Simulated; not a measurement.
# One shape, several levels: RbLi (SMILES [Li][Rb])

We compute a comparison of 6 runs (BLYP/STO-3G, CAM-B3LYP/STO-3G, UB3LYP/STO-3G, wB97M-V/STO-3G, BCCD(T)/STO-3G, CCSDTQ/STO-3G) of RbLi. 

The results are computed with an electronic-structure code.

1 further run of the same task is left out (set aside as unsound or not needed).

## 1. The system as given

RbLi has 2 atoms, charge 0, and is taken as a singlet. As SMILES, `[Li][Rb]`. The Rb2–Li1 distance was set to 7.876 Å, away from the relaxed value.

## 2. A single-point energy at BLYP/STO-3G (run 1)

Contents of input.yaml:

```yaml
basis:
  gaussian:
    orbitals: STO-3G
crystal:
  periodic: [false, false, false]
  atoms:
    - {symbol: Li, position_ang: [0.000000, 0.000000, -4.725530]}
    - {symbol: Rb, position_ang: [0.000000, 0.000000, 3.150370]}
hamiltonian:
  xc: {name: BLYP}
accuracy: high
```

Launch:

```bash
$ dft run input.yaml --threads 1 --pin off --max-ram 2610MiB --events-out events.jsonl --progress --plain --runs-dir runs
```

What it wrote:

```text
Warning: RAYON_NUM_THREADS=1 ignored (pool sized by the plan → 1); use --threads N
Functional definition: BLYP
  name "BLYP"
  parameter beta = 0.0042
  parameter a = 0.04918
  parameter b = 0.132
  parameter c = 0.2533
  parameter d = 0.349
  exchange = b88_x(beta = beta)
  correlation = lyp_c(a = a, b = b, c = c, d = d)
334 factors; integrals over basis functions are off by at most 5.0e-9 eV
mean field evaluation 1: about -79355.6656 eV, gradient 8.1e0 eV
mean field evaluation 2: about -79344.5919 eV, gradient 1.8e1 eV
mean field evaluation 4: about -79345.1377 eV, gradient 1.3e1 eV
mean field evaluation 8: about -79355.8127 eV, gradient 4.5e0 eV
mean field evaluation 16: about -79357.0842 eV, gradient 2.6e-9 eV
mean field -79357.08420733 eV, -2916.3190544558 hartree, gradient 7.7e-8 eV, S^2 0.000000; 0 other end points of the search recorded, 0 dependent functions left out
reference -79357.08425769 eV, -2916.3190563064 hartree; 20, 20 occupied and 7, 7 virtual orbitals, 334 factors
Total energy: -79357.08425769 eV, -2916.3190563064 hartree
```

It took 1.4 s on 1 thread of Arm Neoverse V2, shared host; peak memory 0.12 GiB.

## 3. A single-point energy at CAM-B3LYP/STO-3G (run 2)

Contents of input.yaml:

```yaml
crystal:
  periodic: [false, false, false]
  atoms:
    - {symbol: Li, position_ang: [0.000000, 0.000000, -4.725530]}
    - {symbol: Rb, position_ang: [0.000000, 0.000000, 3.150370]}
basis:
  gaussian:
    orbitals: STO-3G
total_charge: 0
hamiltonian:
  xc: {name: CAM-B3LYP}
accuracy: high
```

Launch:

```bash
$ dft run input.yaml --threads 1 --pin off --max-ram 2610MiB --events-out events.jsonl --progress --plain --runs-dir runs
```

What it wrote:

```text
Warning: RAYON_NUM_THREADS=1 ignored (pool sized by the plan → 1); use --threads N
Functional definition: CAM-B3LYP
  name "CAM-B3LYP"
  parameter alpha = 0.19
  parameter beta = 0.46
  parameter omega = 0.33/bohr
  parameter ac = 0.81
  exchange = (1 - alpha - beta)*b88_x + beta*b88_x_sr(omega) + alpha*exact_x + beta*exact_x_lr(omega)
  correlation = (1 - ac)*vwn5_c + ac*lyp_c
334 factors; integrals over basis functions are off by at most 5.0e-9 eV
137 factors; integrals over basis functions are off by at most 7.7e-10 eV
mean field evaluation 1: about -79361.1994 eV, gradient 7.8e0 eV
mean field evaluation 2: about -79349.9215 eV, gradient 1.6e1 eV
mean field evaluation 4: about -79350.1560 eV, gradient 1.4e1 eV
mean field evaluation 8: about -79361.3273 eV, gradient 4.8e0 eV
mean field evaluation 16: about -79361.7278 eV, gradient 1.7e-7 eV
mean field -79361.72779941 eV, -2916.4897033173 hartree, gradient 4.3e-8 eV, S^2 0.000000; 0 other end points of the search recorded, 0 dependent functions left out
reference -79361.72781745 eV, -2916.4897039800 hartree; 20, 20 occupied and 7, 7 virtual orbitals, 334 factors
Total energy: -79361.72781745 eV, -2916.4897039800 hartree
```

Wall time 2.6 s (1 thread of Arm Neoverse V2, shared host); peak memory 0.12 GiB.

Run 3 isn't shown in full; the table further down has it.

## 4. A single-point energy at wB97M-V/STO-3G (run 4)

Contents of job.yaml:

```yaml
crystal:
  periodic: [false, false, false]
  atoms:
    - symbol: Li
      position_ang: [0.000000, 0.000000, -4.725530]
    - symbol: Rb
      position_ang: [0.000000, 0.000000, 3.150370]
basis:
  gaussian:
    orbitals: STO-3G
hamiltonian:
  xc: {name: wB97M-V}
accuracy: high
```

Launch:

```bash
$ dft run job.yaml --threads 1 --pin off --max-ram 2610MiB --events-out events.jsonl --progress --plain --runs-dir runs
```

What it wrote, shortened:

```text
Warning: RAYON_NUM_THREADS=1 ignored (pool sized by the plan → 1); use --threads N
Functional definition: wB97M-V
  name "wB97M-V"
[...]
  gx(w, u) = 1 - cx + cx01*u + cx10*w
  gss(w, u) = css00 + css04*u^4 + css10*w + css20*w^2 + css43*w^4*u^3
  gos(w, u) = cos00 + cos10*w + (cos20 + cos21*u)*w^2 + (cos60 + cos61*u)*w^6
[...]
      + integral(e_c_pw_mod_opposite_spin*gos(b97_w_opposite, b97_u_opposite)) + vv10(b, c)
334 factors; integrals over basis functions are off by at most 5.0e-9 eV
137 factors; integrals over basis functions are off by at most 7.7e-10 eV
[...]
mean field -79361.88640182 eV, -2916.4955318481 hartree, gradient 8.8e-8 eV, S^2 0.000000; 0 other end points of the search recorded, 0 dependent functions left out
reference -79361.88640598 eV, -2916.4955320012 hartree; 20, 20 occupied and 7, 7 virtual orbitals, 334 factors
Total energy: -79361.88640598 eV, -2916.4955320012 hartree
```

Wall time 40 s (1 thread of Arm Neoverse V2, shared host); peak memory 0.43 GiB.

Run 5 isn't shown in full; the table further down has it.

## 5. A single-point energy at CCSDTQ/STO-3G (run 6)

Contents of job.yaml:

```yaml
crystal:
  periodic: [false, false, false]
  atoms:
    - {symbol: Li, position_ang: [0.000000, 0.000000, -4.725530]}
    - {symbol: Rb, position_ang: [0.000000, 0.000000, 3.150370]}
basis:
  gaussian:
    orbitals: STO-3G
correlation:
  method: ccsdtq
  frozen_orbitals: {Li: 0, Rb: 14}
accuracy: high
scf:
  omitted_lower_state_checks: [cluster_reference, increment]
```

Launch:

```bash
$ dft run job.yaml --threads 1 --pin off --max-ram 2610MiB --events-out events.jsonl --progress --plain --runs-dir runs
```

What it wrote:

```text
Warning: RAYON_NUM_THREADS=1 ignored (pool sized by the plan → 1); use --threads N
[... 12 lines left out ...]
14 core orbitals not correlated: weight in the atoms' cores, before any rotation towards them, 1.000 or more for the frozen orbitals, at most 0.000 for the correlated occupied ones
[... 22 lines left out ...]
Total energy: -79320.85785488 eV, -2914.9877605585 hartree
Checks for a lower state left out: cluster_reference, increment
```

Run time: 5.4 s. Hardware: 1 thread of Arm Neoverse V2, shared host; peak memory 0.24 GiB.

## 6. Overview of the runs

| run | level | frozen core orbitals | energy (Eh) | wall time |
| --- | --- | --- | --- | --- |
| 1 | BLYP/STO-3G | – | -2916.319056 | 1.4 s |
| 2 | CAM-B3LYP/STO-3G | – | -2916.489704 | 2.6 s |
| 3 | UB3LYP/STO-3G | – | -2916.433715 | 11 s |
| 4 | wB97M-V/STO-3G | – | -2916.495532 | 40 s |
| 5 | BCCD(T)/STO-3G | 14 | -2914.987741 | 0.3 s |
| 6 | CCSDTQ/STO-3G | 14 | -2914.987761 | 5.4 s |

## 7. What came out

```
                                           quantity           value
                                run 6: total energy  -2914.98776 Eh
run 6: correlation energy (14 core orbitals frozen)       -59.2 mEh
                               run 6: T1 diagnostic           0.007
```

Totals of different functionals can't be ranked against each other. In runs 5, 6 the log says that unrestricted orbitals would lower the reference, so the values rest on an unstable closed-shell determinant (other closed-shell runs at this shape may share the fault). In runs 1, 2, 3, 4, 5, 6 the basis is minimal, so the values are rough. In runs 1, 2, 3, 4, 5, 6 relativity is left out where basis or elements ask for it. Spin contamination of the reference: run 3 ⟨S²⟩ = 0.51. All runs together took 60 s, the longest 40 s.
